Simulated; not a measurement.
# YZr31O63 defect cell: relaxing the atoms and nudged elastic band

The task, for YZr31O63 defect cell: 3 runs in a chain (relaxing the atoms and nudged elastic band).

Method: DFT PBE, scalar-relativistic, plane waves, PAW.

### 1 The structure to begin with

The structure is triclinic, space group P1 (No. 1). Conventional cell: a = 10.280 Å, b = 10.280 Å, c = 10.280 Å, α = 90.00°, β = 90.00°, γ = 90.00°. Around Zr (site symmetry 1) lie 7 O at 2.14 to 2.33 Å. Zr (site symmetry 1) has 7 O at 2.09 to 2.38 Å as nearest neighbours. Y (site symmetry 1) is surrounded by 7 O at 2.15 to 2.30 Å. Around Zr (site symmetry 1) lie 8 O at 2.10 to 2.30 Å. Around Zr (site symmetry 1) lie 8 O at 2.16 to 2.34 Å. Zr (site symmetry 1) is surrounded by 8 O at 2.05 to 2.33 Å. Zr (site symmetry 1) is surrounded by 8 O at 2.06 to 2.35 Å. Zr (site symmetry 1) is surrounded by 8 O at 2.19 to 2.34 Å. Only part of the 95 independent sites is listed.

The input asks for a charge of +1 e on the cell.

As a file:

```cif
data_structure
_symmetry_space_group_name_H-M 'P1'
_symmetry_Int_Tables_number 1
_cell_length_a 10.2800
_cell_length_b 10.2800
_cell_length_c 10.2800
_cell_angle_alpha 90.000
_cell_angle_beta 90.000
_cell_angle_gamma 90.000
_cell_volume 1086.37
loop_
_atom_site_label
_atom_site_type_symbol
_atom_site_symmetry_multiplicity
_atom_site_Wyckoff_symbol
_atom_site_fract_x
_atom_site_fract_y
_atom_site_fract_z
_atom_site_occupancy
Zr1 Zr 1 a 0.50870 0.00212 0.00047 1
Zr2 Zr 1 a 0.74094 0.24865 0.99827 1
Y1 Y 1 a 0.74960 0.99695 0.24979 1
Zr3 Zr 1 a 0.99768 0.99361 0.00430 1
Zr4 Zr 1 a 0.25429 0.25832 0.00024 1
Zr5 Zr 1 a 0.49803 0.49735 0.99248 1
Zr6 Zr 1 a 0.75478 0.74464 0.99424 1
Zr7 Zr 1 a 0.24900 0.00723 0.25115 1
Zr8 Zr 1 a 0.49502 0.24653 0.25304 1
Zr9 Zr 1 a 0.74922 0.49626 0.24888 1
Zr10 Zr 1 a 0.50362 0.00961 0.49395 1
Zr11 Zr 1 a 0.74695 0.24609 0.48823 1
Zr12 Zr 1 a 0.74551 0.99502 0.75547 1
Zr13 Zr 1 a 0.99936 0.49210 0.00315 1
Zr14 Zr 1 a 0.24827 0.74152 0.99710 1
Zr15 Zr 1 a 0.99714 0.24575 0.25014 1
Zr16 Zr 1 a 0.23906 0.49870 0.25493 1
Zr17 Zr 1 a 0.50415 0.75539 0.25544 1
Zr18 Zr 1 a 0.00724 0.99456 0.50411 1
Zr19 Zr 1 a 0.24095 0.24707 0.49069 1
Zr20 Zr 1 a 0.50510 0.50649 0.49904 1
Zr21 Zr 1 a 0.75863 0.74672 0.50073 1
Zr22 Zr 1 a 0.25074 0.99482 0.75213 1
Zr23 Zr 1 a 0.50943 0.24501 0.75437 1
Zr24 Zr 1 a 0.74925 0.50861 0.75235 1
Zr25 Zr 1 a 0.00329 0.75313 0.25121 1
Zr26 Zr 1 a 0.99321 0.50677 0.49333 1
Zr27 Zr 1 a 0.25116 0.75299 0.49592 1
Zr28 Zr 1 a 0.00071 0.25568 0.74988 1
Zr29 Zr 1 a 0.24568 0.48582 0.74527 1
Zr30 Zr 1 a 0.49713 0.74749 0.74533 1
Zr31 Zr 1 a 0.00184 0.74720 0.74947 1
O1 O 1 a 0.88550 0.37925 0.11871 1
O2 O 1 a 0.87461 0.12775 0.38100 1
O3 O 1 a 0.12572 0.12242 0.12145 1
O4 O 1 a 0.37814 0.37652 0.12249 1
O5 O 1 a 0.62408 0.62298 0.12852 1
O6 O 1 a 0.87164 0.87737 0.12914 1
O7 O 1 a 0.37737 0.12094 0.38154 1
O8 O 1 a 0.62170 0.37707 0.37134 1
O9 O 1 a 0.86652 0.62610 0.37640 1
O10 O 1 a 0.62462 0.12634 0.62185 1
O11 O 1 a 0.87141 0.37418 0.63429 1
O12 O 1 a 0.87896 0.12247 0.87772 1
O13 O 1 a 0.12267 0.62278 0.12918 1
O14 O 1 a 0.37245 0.86685 0.12059 1
O15 O 1 a 0.12543 0.37562 0.38104 1
O16 O 1 a 0.37152 0.62856 0.37707 1
O17 O 1 a 0.62428 0.87907 0.37739 1
O18 O 1 a 0.12081 0.13021 0.61906 1
O19 O 1 a 0.37529 0.37501 0.62707 1
O20 O 1 a 0.62147 0.62483 0.62432 1
O21 O 1 a 0.87985 0.87113 0.62535 1
O22 O 1 a 0.37373 0.11869 0.88802 1
O23 O 1 a 0.62465 0.36777 0.88185 1
O24 O 1 a 0.86979 0.62680 0.87920 1
O25 O 1 a 0.12185 0.87290 0.37237 1
O26 O 1 a 0.12437 0.61711 0.61899 1
O27 O 1 a 0.37432 0.88005 0.62807 1
O28 O 1 a 0.13341 0.37838 0.87251 1
O29 O 1 a 0.37440 0.61512 0.87033 1
O30 O 1 a 0.62004 0.87632 0.87815 1
O31 O 1 a 0.12227 0.87214 0.86748 1
O32 O 1 a 0.87438 0.37621 0.37717 1
O33 O 1 a 0.12119 0.63467 0.38081 1
O34 O 1 a 0.12454 0.37244 0.62344 1
O35 O 1 a 0.37574 0.37491 0.37735 1
O36 O 1 a 0.62874 0.63165 0.38058 1
O37 O 1 a 0.87446 0.87689 0.37312 1
O38 O 1 a 0.12214 0.13429 0.37276 1
O39 O 1 a 0.63468 0.37330 0.62623 1
O40 O 1 a 0.88030 0.62512 0.62691 1
O41 O 1 a 0.12383 0.87269 0.62419 1
O42 O 1 a 0.87184 0.38293 0.87418 1
O43 O 1 a 0.13338 0.61194 0.87509 1
O44 O 1 a 0.12773 0.37357 0.13032 1
O45 O 1 a 0.37811 0.87366 0.37712 1
O46 O 1 a 0.63868 0.12623 0.37646 1
O47 O 1 a 0.37286 0.62565 0.61873 1
O48 O 1 a 0.62404 0.88695 0.63019 1
O49 O 1 a 0.87812 0.13037 0.63415 1
O50 O 1 a 0.37789 0.38507 0.88020 1
O51 O 1 a 0.62581 0.63336 0.86353 1
O52 O 1 a 0.87222 0.87629 0.87056 1
O53 O 1 a 0.12424 0.12189 0.87182 1
O54 O 1 a 0.63819 0.37805 0.12474 1
O55 O 1 a 0.88140 0.62385 0.12931 1
O56 O 1 a 0.12671 0.88291 0.11809 1
O57 O 1 a 0.37872 0.12559 0.61937 1
O58 O 1 a 0.38018 0.87076 0.88288 1
O59 O 1 a 0.62750 0.12838 0.87539 1
O60 O 1 a 0.37940 0.61593 0.12536 1
O61 O 1 a 0.62194 0.87637 0.12477 1
O62 O 1 a 0.87800 0.12093 0.13395 1
O63 O 1 a 0.38626 0.12399 0.12493 1
```

### 2 Relaxing the atoms: YZr31O63 defect cell, no spin, charge +1

Input file input.yaml:

```yaml
crystal:
  lattice:
    - [10.28, 0.0, 0.0]
    - [0.0, 10.28, 0.0]
    - [0.0, 0.0, 10.28]
  atoms:
    - { symbol: Zr, position: [0.5086995548, 0.0021231024, 0.0004693457] }
    - { symbol: Zr, position: [0.7409363195, 0.2486508356, -0.0017254814] }
    - { symbol: "Y", position: [0.7495975609, -0.0030496142, 0.2497868766] }
    - { symbol: Zr, position: [-0.0023210994, -0.0063903928, 0.004302638] }
    - { symbol: Zr, position: [0.2542865664, 0.2583150441, 0.0002433543] }
    - { symbol: Zr, position: [0.4980317246, 0.4973474711, -0.0075217768] }
    - { symbol: Zr, position: [0.7547780517, 0.7446446127, -0.005763845] }
    - { symbol: Zr, position: [0.2489997573, 0.007228348, 0.2511513437] }
    - { symbol: Zr, position: [0.4950205003, 0.2465321342, 0.2530410747] }
    - { symbol: Zr, position: [0.749219293, 0.4962605236, 0.2488811735] }
    - { symbol: Zr, position: [0.5036238145, 0.0096114338, 0.4939488165] }
    - { symbol: Zr, position: [0.7469532251, 0.2460906318, 0.4882340313] }
    - { symbol: Zr, position: [0.7455068481, -0.0049799405, 0.7554668189] }
    - { symbol: Zr, position: [-0.0006416062, 0.4921046428, 0.0031453086] }
    - { symbol: Zr, position: [0.2482671656, 0.7415216876, -0.0029019924] }
    - { symbol: Zr, position: [-0.0028628131, 0.2457495997, 0.2501445224] }
    - { symbol: Zr, position: [0.2390648941, 0.4986976563, 0.254927935] }
    - { symbol: Zr, position: [0.5041478494, 0.755390017, 0.2554445071] }
    - { symbol: Zr, position: [0.007235132, -0.0054392057, 0.5041139757] }
    - { symbol: Zr, position: [0.2409489809, 0.2470676795, 0.4906883655] }
    - { symbol: Zr, position: [0.5050979937, 0.5064870517, 0.4990398119] }
    - { symbol: Zr, position: [0.758631542, 0.7467182514, 0.5007325723] }
    - { symbol: Zr, position: [0.2507438993, -0.0051760471, 0.7521300905] }
    - { symbol: Zr, position: [0.5094308291, 0.2450149277, 0.7543742142] }
    - { symbol: Zr, position: [0.7492485075, 0.5086071367, 0.7523530562] }
    - { symbol: Zr, position: [0.0032889903, 0.7531282261, 0.2512115112] }
    - { symbol: Zr, position: [-0.006788733, 0.5067687885, 0.4933333219] }
    - { symbol: Zr, position: [0.2511603268, 0.7529867563, 0.4959245512] }
    - { symbol: Zr, position: [0.0007055604, 0.2556803613, 0.7498827604] }
    - { symbol: Zr, position: [0.2456777363, 0.4858183961, 0.7452731493] }
    - { symbol: Zr, position: [0.4971251034, 0.7474882424, 0.7453307579] }
    - { symbol: Zr, position: [0.0018350936, 0.7472047256, 0.7494676346] }
    - { symbol: O, position: [0.8854968353, 0.3792523625, 0.1187084794] }
    - { symbol: O, position: [0.874612155, 0.1277455521, 0.3809993728] }
    - { symbol: O, position: [0.125724642, 0.1224193475, 0.1214468548] }
    - { symbol: O, position: [0.378137461, 0.3765226672, 0.122487121] }
    - { symbol: O, position: [0.6240803907, 0.6229756906, 0.1285245995] }
    - { symbol: O, position: [0.8716441601, 0.8773658292, 0.1291416291] }
    - { symbol: O, position: [0.3773650259, 0.1209424132, 0.3815417921] }
    - { symbol: O, position: [0.6217013002, 0.3770741006, 0.3713359203] }
    - { symbol: O, position: [0.8665169735, 0.6260980071, 0.3763960854] }
    - { symbol: O, position: [0.6246233416, 0.1263427456, 0.6218462505] }
    - { symbol: O, position: [0.8714131088, 0.3741824412, 0.6342863658] }
    - { symbol: O, position: [0.8789631057, 0.1224708572, 0.8777174767] }
    - { symbol: O, position: [0.1226733236, 0.6227759689, 0.1291793969] }
    - { symbol: O, position: [0.3724452109, 0.8668500261, 0.1205909791] }
    - { symbol: O, position: [0.125430035, 0.3756226061, 0.3810389908] }
    - { symbol: O, position: [0.3715173843, 0.6285577127, 0.3770718227] }
    - { symbol: O, position: [0.6242752248, 0.8790653886, 0.3773935744] }
    - { symbol: O, position: [0.1208058926, 0.1302124705, 0.6190617611] }
    - { symbol: O, position: [0.3752899583, 0.3750118879, 0.6270653488] }
    - { symbol: O, position: [0.621471627, 0.6248300419, 0.6243160505] }
    - { symbol: O, position: [0.8798496516, 0.8711288196, 0.6253538207] }
    - { symbol: O, position: [0.3737293751, 0.1186865436, 0.8880161112] }
    - { symbol: O, position: [0.624653604, 0.3677691728, 0.8818512984] }
    - { symbol: O, position: [0.8697928721, 0.6268038423, 0.8791966542] }
    - { symbol: O, position: [0.1218461477, 0.8729042312, 0.3723722263] }
    - { symbol: O, position: [0.1243708122, 0.6171086519, 0.6189900942] }
    - { symbol: O, position: [0.374315241, 0.8800532691, 0.6280726857] }
    - { symbol: O, position: [0.1334115634, 0.3783757406, 0.872513964] }
    - { symbol: O, position: [0.3744025126, 0.615124545, 0.8703269693] }
    - { symbol: O, position: [0.620037163, 0.8763161159, 0.8781509231] }
    - { symbol: O, position: [0.1222744484, 0.872137638, 0.8674778413] }
    - { symbol: O, position: [0.8743785892, 0.3762070429, 0.3771681953] }
    - { symbol: O, position: [0.1211930494, 0.6346716424, 0.3808125405] }
    - { symbol: O, position: [0.1245367821, 0.3724358571, 0.6234358721] }
    - { symbol: O, position: [0.3757350699, 0.3749093983, 0.3773517937] }
    - { symbol: O, position: [0.6287401029, 0.63164515, 0.3805800817] }
    - { symbol: O, position: [0.874463866, 0.8768883775, 0.3731170857] }
    - { symbol: O, position: [0.1221438701, 0.1342939049, 0.3727633942] }
    - { symbol: O, position: [0.6346825769, 0.373302357, 0.626229694] }
    - { symbol: O, position: [0.8802986846, 0.6251163522, 0.6269120879] }
    - { symbol: O, position: [0.1238259494, 0.8726871359, 0.6241936915] }
    - { symbol: O, position: [0.8718398958, 0.382934742, 0.8741843453] }
    - { symbol: O, position: [0.1333787412, 0.6119401329, 0.8750895953] }
    - { symbol: O, position: [0.127733228, 0.3735709084, 0.1303241881] }
    - { symbol: O, position: [0.3781113441, 0.8736643963, 0.3771158038] }
    - { symbol: O, position: [0.6386764512, 0.1262256572, 0.3764567234] }
    - { symbol: O, position: [0.3728599644, 0.6256493047, 0.6187292743] }
    - { symbol: O, position: [0.6240355532, 0.8869532472, 0.6301907371] }
    - { symbol: O, position: [0.8781197503, 0.1303692688, 0.6341525048] }
    - { symbol: O, position: [0.3778871017, 0.3850723664, 0.8802032994] }
    - { symbol: O, position: [0.6258099198, 0.6333632128, 0.8635252201] }
    - { symbol: O, position: [0.8722210654, 0.8762927386, 0.8705637602] }
    - { symbol: O, position: [0.1242409611, 0.1218930404, 0.8718170466] }
    - { symbol: O, position: [0.6381903032, 0.3780519158, 0.1247376077] }
    - { symbol: O, position: [0.8813967277, 0.6238456348, 0.1293061268] }
    - { symbol: O, position: [0.1267063027, 0.8829113502, 0.1180940112] }
    - { symbol: O, position: [0.3787243243, 0.1255945999, 0.6193707034] }
    - { symbol: O, position: [0.3801820048, 0.8707569277, 0.8828756736] }
    - { symbol: O, position: [0.6274955886, 0.1283827042, 0.8753913297] }
    - { symbol: O, position: [0.3793994576, 0.6159258211, 0.125363462] }
    - { symbol: O, position: [0.6219443054, 0.8763748069, 0.1247706376] }
    - { symbol: O, position: [0.8779989197, 0.1209259171, 0.1339452913] }
    - { symbol: O, position: [0.3862639037, 0.1239869484, 0.1249271732] }
total_charge: 1
scf:
  occupations: { method: gaussian, width: 0.02 }
output:
  forces: true
  stress: false
  eigenvalues: true
hamiltonian:
  xc: pbe
kpoints:
  mp_grid: { grid: [1, 1, 1] }
relax:
  f_tol: 0.02
  adjacent_minimum: "off"
```

The run is started by

```sh
$ dft run input.yaml --threads 8 --pin off --max-ram 20480MiB --backend cpu --events-out ev --progress --plain --runs-dir out
```

The program printed:

```text
Warning: RAYON_NUM_THREADS=8 ignored (pool sized by the plan → 8); use --threads N
Engine: dft, x86_64-unknown-linux-gnu
Pseudopotentials: kind: paw
Pseudopotential: Zr, paw, valence charge 12, recommended cutoff 420 eV (normal), Zr.paw
Pseudopotential: Y, paw, valence charge 11, recommended cutoff 420 eV (normal), Y.paw
Pseudopotential: O, paw, valence charge 6, recommended cutoff 420 eV (normal), O.paw
Functional definition: PBE
  parameter kappa = 0.804
  parameter beta = 0.06672455060314922
  exchange = pbe_x(kappa = kappa, mu = beta*pi^2/3)
  correlation = pbe_c(beta = beta)
Crystal: 95 atoms, lattice volume = 1086.374 Å³
Basis set: ecut = 420 eV, 21247 PW (Γ), exchange–correlation on 144×144×144 points (8 copies of the dense FFT grid, shifted against one another)
Bands: 475, of which v1, the nominal top of the filled ones, is band 380 counted from 1 (379 counted from 0)
Symmetry: 1 space group operations
Space group: P1 (ITA 1), of the structure as read, at distance tolerance 1.0e-4 Å
k-points: 1
Non-local potential: Zr, projectors of the file, l = 0: 3, l = 1: 2, l = 2: 2, l = 3: 2
Non-local potential: Y, projectors of the file, l = 0: 3, l = 1: 2, l = 2: 2, l = 3: 1
Non-local potential: O, projectors of the file, l = 0: 2, l = 1: 2, l = 2: 1
PAW form: soft (Blöchl's): semilocal exchange-correlation on the pseudo side does not see the compensation charge
PAW one-centre angular grid: Zr, 590 points (default); XC on 64 Gauss nodes
PAW one-centre angular grid: Y, 590 points (default); XC on 64 Gauss nodes
PAW one-centre angular grid: O, 110 points (default); XC on 64 Gauss nodes
Initial density: superposition of atomic densities (neutral atoms scaled as one to the charged cell's electrons: chi_scale 0, normalization atom), corrected by the library's trained network
Initial wavefunctions: pseudopotential atomic-orbital guess
Functional: x = pbe(κ = 0.804, μ = 0.2195149727645171), c = pbe(β = 0.06672455060314922)
SCF iter   1: F=—  HF=-169462.908632 eV  |F-HF|=—  |Δ(HF+E_count)|=         —  Δρ=1.02e-2  dr2=3.72e0  ethr=1.77e-3  ⟨swp⟩=6.0  Hψ=1697  notcnv=0  defer=45
preconditioner: auto → Resta (q_TF=auto, 2.571 Å⁻¹)  ε∞=4.3  [insulator: Δε(μ)=1.554 eV  Ē_g=16.369 eV  σ=0.020 eV  W_gap=1.00  n_scr=304 (ndim 8)  ℏωp=29.7 eV  f_vac=0.025  D(μ)=0.00/eV (n_scr^D=0)  ε∞_Penn≈4.3]
SCF iter   2: F=—  HF=-169462.168935 eV  |F-HF|=—  |Δ(HF+E_count)|=   7.40e-1  Δρ=5.00e-3  dr2=6.66e-1  ethr=4.89e-4  ⟨swp⟩=3.0  Hψ=557  notcnv=0  defer=89
SCF iter   3: F=—  HF=-169462.026108 eV  |F-HF|=—  |Δ(HF+E_count)|=   1.43e-1  Δρ=2.92e-3  dr2=1.61e-1  ethr=8.77e-5  ⟨swp⟩=4.0  Hψ=747  notcnv=0  defer=89
SCF iter   4: F=—  HF=-169461.993074 eV  |F-HF|=—  |Δ(HF+E_count)|=   3.30e-2  Δρ=1.03e-3  dr2=1.57e-2  ethr=2.12e-5  ⟨swp⟩=3.0  Hψ=777  notcnv=0  defer=89
SCF iter   5: F=—  HF=-169461.992949 eV  |F-HF|=—  |Δ(HF+E_count)|=   1.25e-4  Δρ=6.22e-4  dr2=4.33e-3  ethr=2.06e-6  ⟨swp⟩=2.0  Hψ=772  notcnv=0  defer=89
SCF iter   6: F=—  HF=-169461.993629 eV  |F-HF|=—  |Δ(HF+E_count)|=   6.81e-4  Δρ=2.02e-4  dr2=3.67e-4  ethr=5.70e-7  ⟨swp⟩=2.0  Hψ=717  notcnv=0  defer=89
SCF iter   7: F=—  HF=-169461.993806 eV  |F-HF|=—  |Δ(HF+E_count)|=   1.77e-4  Δρ=7.13e-5  dr2=6.46e-5  ethr=4.83e-8  ⟨swp⟩=2.0  Hψ=766  notcnv=0  defer=89
SCF iter   8: F=—  HF=-169461.993808 eV  |F-HF|=—  |Δ(HF+E_count)|=   1.34e-6  Δρ=3.23e-5  dr2=1.25e-5  ethr=8.50e-9  ⟨swp⟩=2.0  Hψ=771  notcnv=0  defer=89
SCF iter   9: F=-169461.993808 eV  HF=-169461.993810 eV  |F-HF|=1.78e-6  |Δ(HF+E_count)|=   1.81e-6  Δρ=1.02e-5  dr2=3.03e-6  ethr=1.32e-9  ⟨swp⟩=12.0  Hψ=2133  notcnv=0
SCF 1 converged in 9 iterations: F = -169461.993808 eV  dr2 = 3.03e-6
relax step   1: F+E_penalty+E_count = -169461.99380775 eV  Δ(F+E_penalty+E_count) = +0.000e0 eV  max|allowed force component| = 4.615e0 eV/Å  Δτ_max = 0.0000 Å  (9 SCF iters, dr2 threshold 1.00e-5 eV, accepted)
[... from here on, the SCF cycles and remarks between the steps are left out, and one step in 5 is shown ...]
[... 175 lines left out ...]
    - { symbol: O, position: [0.8543946510667446, 0.39621309663442816, 0.6006213378394785] }
    - { symbol: O, position: [0.8917756643143218, 0.1162650948819215, 0.88314929318869] }
    - { symbol: O, position: [0.1325886706844829, 0.6153095870230498, 0.10930877537575251] }
    - { symbol: O, position: [0.36097113060437785, 0.8641739756362546, 0.10239903029619345] }
    - { symbol: O, position: [0.09198188154190257, 0.35898752526008887, 0.4174823706012651] }
    - { symbol: O, position: [0.39037152907976835, 0.6254838821512152, 0.38762080259706405] }
    - { symbol: O, position: [0.6407728681224665, 0.8958686842408347, 0.4275489482932638] }
    - { symbol: O, position: [0.0989433056847488, 0.1373616398584301, 0.5984060329140143] }
    - { symbol: O, position: [0.3204221159281427, 0.4000241256501481, 0.5939352809528106] }
    - { symbol: O, position: [0.646386394258437, 0.5835223273718935, 0.5783301780590283] }
    - { symbol: O, position: [0.8955833374463479, 0.9173799967817923, 0.6270510265801078] }
    - { symbol: O, position: [0.3782536930729255, 0.12425246140033913, 0.895092530418002] }
    - { symbol: O, position: [0.6392671699393061, 0.36849580838381973, 0.877572675739325] }
    - { symbol: O, position: [0.8383259070756156, 0.6115164305366082, 0.8932277526450778] }
    - { symbol: O, position: [0.14925716676578857, 0.8676903842310684, 0.3821270026662961] }
    - { symbol: O, position: [0.13735844471271935, 0.6418513627555349, 0.6095102818592851] }
    - { symbol: O, position: [0.39663699437895394, 0.872179912099276, 0.6004338747430681] }
    - { symbol: O, position: [0.15123200977546328, 0.4160764275850928, 0.9235028090394474] }
    - { symbol: O, position: [0.35264959029298015, 0.62713361552234, 0.8947517105588557] }
    - { symbol: O, position: [0.6186659072666614, 0.8613267198881237, 0.8968278658101055] }
    - { symbol: O, position: [0.12417478403091539, 0.9025516325420896, 0.88417960473712] }
    - { symbol: O, position: [0.8469351950038565, 0.3538718082020839, 0.34597075160380697] }
    - { symbol: O, position: [0.13654574553101625, 0.6128092860850393, 0.36133349503130263] }
    - { symbol: O, position: [0.0870270708114673, 0.40432623527919187, 0.6781894325005595] }
    - { symbol: O, position: [0.3614515041043254, 0.3694773162918059, 0.3580209859157921] }
    - { symbol: O, position: [0.655971511664061, 0.6647644283312426, 0.32839039493454186] }
    - { symbol: O, position: [0.8958421086541541, 0.8538477589641291, 0.3762101157612495] }
    - { symbol: O, position: [0.12106783661893478, 0.1128628261014721, 0.3396587534728852] }
    - { symbol: O, position: [0.586132800731897, 0.33214064512559877, 0.6159971445790414] }
    - { symbol: O, position: [0.8859315515698059, 0.6481360111581915, 0.6425125364808065] }
    - { symbol: O, position: [0.14646549182406937, 0.8886649621722587, 0.6314274133535226] }
    - { symbol: O, position: [0.8874249491048773, 0.3743146338257723, 0.8606992220462275] }
    - { symbol: O, position: [0.10035979872391908, 0.6501747836696525, 0.8599141084343062] }
    - { symbol: O, position: [0.15029989832342794, 0.3472149788207182, 0.16782970781681755] }
    - { symbol: O, position: [0.39445179927344054, 0.8777954580433598, 0.3501240739557617] }
    - { symbol: O, position: [0.6164569686310968, 0.14489836058215488, 0.37463635805912215] }
    - { symbol: O, position: [0.3864853204646951, 0.6274474154516263, 0.6424662090252529] }
    - { symbol: O, position: [0.6682324380699364, 0.8199746415828091, 0.6658886054212629] }
    - { symbol: O, position: [0.8117446340914646, 0.16081273004879157, 0.6564346097290344] }
    - { symbol: O, position: [0.38456532311473135, 0.3749277540957176, 0.8415495581874809] }
    - { symbol: O, position: [0.5902957928868506, 0.6023210685156455, 0.8271183353447785] }
    - { symbol: O, position: [0.8760290029889158, 0.8613588593608276, 0.8754251570904176] }
    - { symbol: O, position: [0.13870724130084755, 0.16979264270566352, 0.8392788829629424] }
    - { symbol: O, position: [0.651357873121283, 0.3204671833900846, 0.1399807350355167] }
    - { symbol: O, position: [0.8824860063045805, 0.6358743348756277, 0.13702234735059707] }
    - { symbol: O, position: [0.11511191433378695, 0.8641524294914988, 0.13794089560581319] }
    - { symbol: O, position: [0.3575324556984794, 0.14508112062348655, 0.636892007160188] }
    - { symbol: O, position: [0.3696393531185634, 0.8820070506416098, 0.8523373956038383] }
    - { symbol: O, position: [0.6357839501635488, 0.11830160482486603, 0.9176461792620012] }
    - { symbol: O, position: [0.38829624176000893, 0.6132957343568609, 0.13818376501613525] }
    - { symbol: O, position: [0.6148459392226684, 0.8799708570717094, 0.14266317514892393] }
    - { symbol: O, position: [0.8788831461348285, 0.13353223772732467, 0.13648784182599433] }
    - { symbol: O, position: [0.4283771556611369, 0.10260098620333231, 0.15043304505034924] }
```

Run time: 5.4 min. Hardware: 8 threads of Intel Xeon Platinum 8488C (Sapphire Rapids), shared host; peak memory 1.9 GiB.

Relaxation path:

```csv
step,energy from step 1 (eV/cell),largest force component (eV/Å)
1,0.0000,4.6147
2,-6.6290,1.7206
3,-8.3349,0.6586
4,-9.3295,0.3520
5,-10.4906,0.6290
6,-11.4728,0.9641
7,-11.6668,0.1576
8,-11.7226,0.1117
9,-11.6781,0.3093
10,-11.7480,0.0711
11,-11.7471,0.1332
12,-11.7542,0.0229
13,-11.7569,0.0411
14,-11.7573,0.0477
15,-11.7538,0.1938
16,-11.7588,0.0612
17,-11.7592,0.0852
18,-11.7600,0.0819
19,-11.7617,0.0757
20,-11.7334,0.2218
21,-11.7718,0.0421
22,-11.7775,0.0423
23,-11.7761,0.1254
24,-11.7914,0.0505
25,-11.8104,0.0779
26,-11.8327,0.0940
27,-11.8567,0.1593
28,-11.8669,0.0765
29,-11.8772,0.0602
30,-11.8794,0.0105
31,-11.8794,0.0105
32,-11.8793,0.0391
33,-11.8800,0.0213
34,-11.8800,0.0298
35,-11.8803,0.0120
36,-11.8803,0.0120
```

Step 1 is the start. Steps 9, 11, 15, 20, 23, 32 were tried and not accepted.

(Part 1 of 3 ends here.)
